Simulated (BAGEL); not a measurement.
**HF/6-31G(d) (density fitting with qzvpp-jkfit, spherical functions) run of SiHCl3O (SMILES O[Si](Cl)(Cl)Cl)**

Aim: the electronic atomisation energy of SiHCl3O at HF/6-31G* (density fitting with qzvpp-jkfit, spherical functions), from 5 runs. 

Program for the calculation: BAGEL 1.2.2.

12 further runs of the same task are left out: 12 set aside as unsound or not needed.

## Step 1: Starting point

The species is SiHCl3O (6 atoms), meant as a singlet with charge 0. As SMILES, `O[Si](Cl)(Cl)Cl`. The shape is that of a PBE0-D4/def2-TZVP optimisation.

Bond lengths: O1–Si2 1.617 Å, Si2–Cl3 2.031 Å, Si2–Cl4 2.031 Å, Si2–Cl5 2.017 Å, O1–H6 0.960 Å. Angles: O1–Si2–Cl3 111.3°, O1–Si2–Cl4 111.3°, O1–Si2–Cl5 106.6°, Cl3–Si2–Cl4 107.8°, Cl3–Si2–Cl5 109.9°, Cl4–Si2–Cl5 109.9°, Si2–O1–H6 118.4°.

## Step 2: The energy at HF/6-31G(d) (density fitting with qzvpp-jkfit, spherical functions)

Contents of input.json:

```json
{ "bagel" : [

{
  "title" : "molecule",
  "basis" : "6-31gs.json",
  "df_basis" : "qzvpp-jkfit",
  "angstrom" : true,
  "geometry" : [
    { "atom" : "O", "xyz" : [   -0.778500,    0.456100,    0.986200 ] },
    { "atom" : "Si", "xyz" : [    0.185900,    0.049000,   -0.245600 ] },
    { "atom" : "Cl", "xyz" : [    1.819700,   -0.969100,    0.401800 ] },
    { "atom" : "Cl", "xyz" : [   -0.787000,   -1.126700,   -1.586000 ] },
    { "atom" : "Cl", "xyz" : [    0.754300,    1.771600,   -1.126800 ] },
    { "atom" : "H", "xyz" : [   -1.152300,   -0.245000,    1.524300 ] }
  ]
},
{ "title" : "hf" },
{ "title" : "print", "file" : "orbitals.molden", "orbitals" : true }

]}
```

The basis set 6-31G* is read from a file made from the Basis Set Exchange's data (not shown).

Launch:

```
$ BAGEL_NUM_THREADS=1 BAGEL input.json > input.out
```

Log:

```text
* using 1 threads per process

  ===============================================================
  ===============================================================

  *** Geometry ***

  { "atom" : "O", "xyz" : [     -1.471152,      0.861904,      1.863648 ] },
  { "atom" : "Si", "xyz" : [      0.351300,      0.092597,     -0.464117 ] },
  { "atom" : "Cl", "xyz" : [      3.438735,     -1.831334,      0.759292 ] },
  { "atom" : "Cl", "xyz" : [     -1.487214,     -2.129154,     -2.997106 ] },
  { "atom" : "Cl", "xyz" : [      1.425420,      3.347839,     -2.129343 ] },
  { "atom" : "H", "xyz" : [     -2.177531,     -0.462983,      2.880510 ] },

  Number of auxiliary basis functions:      607

  Since a DF basis is specified, we compute 2- and 3-index integrals:
    o Being stored without compression. Storage requirement is 0.038 GB

  Number of basis functions:       88
  Number of electrons      :       74

    * METHOD: MOLECULE                             0.44

  *** RHF ***

  === Nuclear Repulsion ===
   449.8841242048

      * DIIS with orbital gradients will be used.

  === RHF iteration (6-31gs.json) ===
      0      -1742.81507088          0.01661455           0.17
      1      -1742.93931836          0.01049777           0.16
      2      -1743.00175044          0.00095454           0.16
[... 9 lines of this table left out ...]
     12      -1743.00274011          0.00000000           0.16
    * SCF iteration converged.

    * Permanent dipole moment:
           (    0.413901,     0.440245,    -0.572452) a.u.

    * METHOD: HF                                   2.42

    * METHOD: PRINT                                0.02

  ===============================================================
```

It took 3 s on 1 thread of Arm Neoverse V1, shared host; peak memory 0.17 GiB.

## Step 3: The Cl atom, same level

Contents of calc.json:

```json
{ "bagel": [

{
  "title": "molecule",
  "basis": "6-31gs.json",
  "df_basis": "qzvpp-jkfit",
  "angstrom": true,
  "geometry": [
    { "atom": "Cl", "xyz": [       0.000000,       0.000000,       0.000000 ] }
  ]
},

{
  "title": "uhf",
  "charge": 0,
  "nopen": 1
},

{
  "title": "print",
  "file": "orbitals.molden",
  "orbitals": true
}

]}
```

The basis set 6-31G* is read from a file made from the Basis Set Exchange's data (not shown).

Run the same way, it converges to -459.44651 Eh (log not shown).

## Step 4: The H atom

Contents of input.json:

```json
{ "bagel" : [

{
  "title" : "molecule",
  "basis" : "6-31gs.json",
  "df_basis" : "qzvpp-jkfit",
  "angstrom" : true,
  "geometry" : [
    { "atom" : "H", "xyz" : [    0.000000,    0.000000,    0.000000 ] }
  ]
},
{ "title" : "uhf", "nopen" : 1 },
{ "title" : "print", "file" : "orbitals.molden", "orbitals" : true }

]}
```

The basis set 6-31G* is read from a file made from the Basis Set Exchange's data (not shown).

Run the same way, it converges to -0.49823 Eh (log not shown).

## Step 5: The O atom at the same level

Contents of calc.json:

```json
{ "bagel" : [

{
  "title" : "molecule",
  "basis" : "6-31gs.json",
  "df_basis" : "qzvpp-jkfit",
  "angstrom" : true,
  "geometry" : [
    { "atom" : "O", "xyz" : [    0.000000,    0.000000,    0.000000 ] }
  ]
},
{ "title" : "uhf", "nopen" : 2 },
{ "title" : "print", "file" : "orbitals.molden", "orbitals" : true }

]}
```

The basis set 6-31G* is read from a file made from the Basis Set Exchange's data (not shown).

Launch:

```
$ BAGEL_NUM_THREADS=1 BAGEL calc.json > calc.out
```

Log:

```text
* using 1 threads per process

  ===============================================================
  ===============================================================

  *** Geometry ***

  { "atom" : "O", "xyz" : [      0.000000,      0.000000,      0.000000 ] },

  Number of auxiliary basis functions:       77

  Since a DF basis is specified, we compute 2- and 3-index integrals:
    o Being stored without compression. Storage requirement is 0.000 GB

  Number of basis functions:       14
  Number of electrons      :        8

    * METHOD: MOLECULE                             0.01

  *** Open-shell HF ***

  === Nuclear Repulsion ===
     0.0000000000

      * DIIS with orbital gradients will be used.

  === UHF iteration (6-31gs.json) ===
      0        -74.77174474          0.01805609           0.00
      1        -74.78177491          0.00548005           0.00
      2        -74.78290854          0.00208081           0.00
      3        -74.78314815          0.00037351           0.00
      4        -74.78316225          0.00011688           0.00
      5        -74.78316393          0.00000400           0.00
      6        -74.78316401          0.00000178           0.00
      7        -74.78316403          0.00000070           0.00
      8        -74.78316403          0.00000004           0.00
      9        -74.78316403          0.00000000           0.00
    * SCF iteration converged.

    * S^2 (UHF) is 2.0055

    * Permanent dipole moment:
           (   -0.000000,    -0.000000,    -0.000000) a.u.

    * METHOD: UHF                                  0.02

    * METHOD: PRINT                                0.00

  ===============================================================
```

Wall time 0.16 s (1 thread of Arm Neoverse V1, shared host).

## Step 6: The Si atom, same level

Contents of calc.json:

```json
{ "bagel": [

{
  "title": "molecule",
  "basis": "6-31gs.json",
  "df_basis": "qzvpp-jkfit",
  "angstrom": true,
  "geometry": [
    { "atom": "Si", "xyz": [       0.000000,       0.000000,       0.000000 ] }
  ]
},

{
  "title": "uhf",
  "nopen": 2
},

{
  "title": "print",
  "file": "orbitals.molden",
  "orbitals": true
}

]}
```

The basis set 6-31G* is read from a file made from the Basis Set Exchange's data (not shown).

Run the same way, it converges to -288.83102 Eh (log not shown).

## Step 7: What came out

Level: HF/6-31G* (density fitting with qzvpp-jkfit, spherical functions).

```
                     quantity           value
       molecule: total energy  -1743.00274 Eh
      molecule: dipole moment          2.12 D
        molecule: HOMO energy       -12.78 eV
        molecule: LUMO energy         3.90 eV
      molecule: HOMO–LUMO gap        16.68 eV
        Cl atom: total energy   -459.44651 Eh
       Cl atom: dipole moment          0.00 D
                Cl atom: ⟨S²⟩           0.755
         H atom: total energy     -0.49823 Eh
        H atom: dipole moment          0.00 D
                 H atom: ⟨S²⟩           0.750
         O atom: total energy    -74.78316 Eh
        O atom: dipole moment          0.00 D
                 O atom: ⟨S²⟩           2.006
        Si atom: total energy   -288.83102 Eh
       Si atom: dipole moment          0.00 D
                Si atom: ⟨S²⟩           2.006
electronic atomisation energy       14.988 eV
```

In words: Taking the molecule apart into free atoms costs 14.99 eV (1446 kJ/mol), before zero-point energy and without spin-orbit coupling. Hartree–Fock lacks the correlation of the bonding pairs, which as a rule makes this value much too low; in minimal bases other errors can mask that.
